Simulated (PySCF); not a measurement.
# doublet HOI+: levels of theory compared

We compute a comparison of 4 runs (UHF/STO-3G, UHF/3-21G, UB2PLYP/def2-TZVPP, USCS-MP2/def2-TZVPP) of doublet HOI+. The job is set up through a Python script.

The results are computed with PySCF 2.14.0.

2 further runs of the same task are left out: 2 set aside as unsound or not needed.

### 1 The molecule

HOI+: 3 atoms, total charge +1, spin state doublet. SMILES of the parent species: `OI`. The shape is that of a PBE0-D4/def2-TZVP optimisation. That shape belongs to the parent species and isn't relaxed for this state.

Bond lengths: O1–I2 1.974 Å, O1–H3 0.964 Å. Angles: I2–O1–H3 105.3°.

### 2 The energy at UHF/STO-3G (run 1)

The input, run.py:

```python
from pyscf import gto

system = gto.M(
    atom=[
    ('O', (-0.376230, -0.467640, -0.253400)),
    ('I', (1.247110, 0.130190, 0.697040)),
    ('H', (-0.870890, 0.337450, -0.443630)),
],
    verbose=4,
    charge=1,
    basis='sto-3g',
    max_memory=1860,
    spin=1,
)

myscf = system.UHF()
myscf.conv_tol = 1e-10
myscf.kernel()
if not myscf.converged:
    myscf = myscf.newton().run(myscf.mo_coeff, myscf.mo_occ)

e_tot = myscf.e_tot
print('E(%s) = %.9f' % ('HF', e_tot))
```

Started as:

```sh
$ OMP_NUM_THREADS=1 python run.py
```

The log of the run:

```text
PySCF version 2.14.0

[... 103 lines left out ...]
converged SCF energy = -6924.78200672726  <S^2> = 0.75720813  2S+1 = 2.0071952
E(HF) = -6924.782006727
```

Wall time 1.2 s (1 thread of Arm Neoverse N1, shared host); peak memory 0.12 GiB.

### 3 A single-point energy at UHF/3-21G (run 2)

The input, input.py:

```python
from pyscf import gto

mol = gto.M(
    atom=[
    ('O', (-0.376230, -0.467640, -0.253400)),
    ('I', (1.247110, 0.130190, 0.697040)),
    ('H', (-0.870890, 0.337450, -0.443630)),
],
    basis='3-21g',
    spin=1,
    verbose=3,
    charge=1,
    max_memory=1860,
)

mf = mol.UHF()
mf.conv_tol = 1e-10
mf.kernel()
if not mf.converged:
    mf = mf.newton().run(mf.mo_coeff, mf.mo_occ)

etot = mf.e_tot
print(f'total energy: {etot:.8f} hartree')
```

Started as:

```sh
$ OMP_NUM_THREADS=1 python input.py
```

The log of the run:

```text
converged SCF energy = -6961.93922436123  <S^2> = 0.82182938  2S+1 = 2.0705839
total energy: -6961.93922436 hartree
```

Wall time 1.3 s (1 thread of Arm Neoverse N1, shared host); peak memory 0.12 GiB.

### 4 The energy at UB2PLYP/def2-TZVPP (core potential) (run 3)

The input, input.xyz:

```xyz
3

O     -0.376230    -0.467640    -0.253400
I      1.247110     0.130190     0.697040
H     -0.870890     0.337450    -0.443630
```

The input, job.py:

```python
from pyscf import gto, dft, mp

molecule = gto.M(
    atom='input.xyz',
    ecp={'I': 'def2-svp'},
    charge=1,
    max_memory=1860,
    verbose=3,
    spin=1,
    basis='def2-tzvpp',
)

mf = dft.UKS(molecule)
mf.xc = '0.53*HF + 0.47*B88, 0.73*LYP'
mf.grids.level = 5
mf.conv_tol = 1e-10
mf.kernel()
if not mf.converged:
    mf = mf.newton().run(mf.mo_coeff, mf.mo_occ)

pt = mp.MP2(mf, frozen=5).run()
e_final = mf.e_tot + 0.27 * pt.e_corr
print('PT2 part  %.8f' % (0.27 * pt.e_corr))
print(f'total energy: {e_final:.8f} hartree')
```

Started as:

```sh
$ OMP_NUM_THREADS=1 python job.py
```

The log of the run:

```text
converged SCF energy = -372.726147093678  <S^2> = 0.75712451  2S+1 = 2.0071119
E(UMP2) = -373.588683022315  E_corr = -0.862535928637719
E(SCS-UMP2) = -373.515564295751  E_corr = -0.789417202073397
PT2 part  -0.23288470
total energy: -372.95903179 hartree
```

Wall time 41 s (1 thread of Arm Neoverse N1, shared host); peak memory 0.47 GiB.

### 5 The energy at USCS-MP2/def2-TZVPP (core potential) (run 4)

The input, calc.py:

```python
from pyscf import gto, scf, mp

mol = gto.M(
    atom=[
    ('O', (-0.376230, -0.467640, -0.253400)),
    ('I', (1.247110, 0.130190, 0.697040)),
    ('H', (-0.870890, 0.337450, -0.443630)),
],
    max_memory=1860,
    verbose=4,
    charge=1,
    basis='def2-tzvpp',
    ecp={'I': 'def2-svp'},
    spin=1,
)

mf = scf.UHF(mol)
mf.conv_tol = 1e-10
mf.kernel()
if not mf.converged:
    mf = mf.newton().run(mf.mo_coeff, mf.mo_occ)

pt = mp.MP2(mf, frozen=5).run()
energy = mf.e_tot + 1.2 * pt.e_corr_os + pt.e_corr_ss / 3
print('Final energy', energy)
```

Started as:

```sh
$ OMP_NUM_THREADS=1 python calc.py
```

The log of the run:

```text
PySCF version 2.14.0

[... 139 lines left out ...]
converged SCF energy = -371.756212008897  <S^2> = 0.76772761  2S+1 = 2.0176497
[... 1 line left out ...]
******** <class 'pyscf.mp.ump2.UMP2'> ********
nocc = (np.int64(12), np.int64(11)), nmo = (90, 90)
frozen orbitals 5
E(UMP2) = -372.475487756164  E_corr = -0.719275747267047
E(SCS-UMP2) = -372.414059035396  E_corr = -0.657847026498599
E_corr(same-spin) = -0.236866004102142
E_corr(oppo-spin) = -0.482409743164904
Final energy -372.414059035396
```

It took 7.2 s on 1 thread of Arm Neoverse N1, shared host; peak memory 0.24 GiB.

### 6 All runs side by side

| run | level | core potential | frozen core orbitals | energy (Eh) | HOMO energy (eV) | LUMO energy (eV) | ⟨S²⟩ | wall time |
| --- | --- | --- | --- | --- | --- | --- | --- | --- |
| 1 | UHF/STO-3G | – | – | -6924.782007 | -16.23 | -6.92 | 0.757 | 1.2 s |
| 2 | UHF/3-21G | – | – | -6961.939224 | -17.64 | -8.62 | 0.822 | 1.3 s |
| 3 | UB2PLYP/def2-TZVPP (core potential) | def2-svp | 5 | -372.959032 | -16.24 | -11.06 | 0.757 | 41 s |
| 4 | USCS-MP2/def2-TZVPP (core potential) | def2-svp | 5 | -372.414059 | -18.05 | -8.44 | 0.768 | 7.2 s |

### 7 Outcome

| quantity | value |
| --- | --- |
| run 4: total energy | -372.41406 Eh |
| run 4: HOMO energy (Hartree–Fock orbitals) (highest over α and β) | -18.05 eV |
| run 4: LUMO energy (Hartree–Fock orbitals) (lowest over α and β) | -8.44 eV |
| run 4: correlation energy (5 core orbitals frozen) | -657.8 mEh |
| run 4: ⟨S²⟩ of the reference determinant | 0.768 |

What this shows: Some runs of one species differ in core potentials or relativity; totals across that change don't compare. In run 1 the basis is minimal, so the values are rough. In runs 1, 2 relativity is left out where basis or elements ask for it. All runs together took 51 s, the longest 41 s.
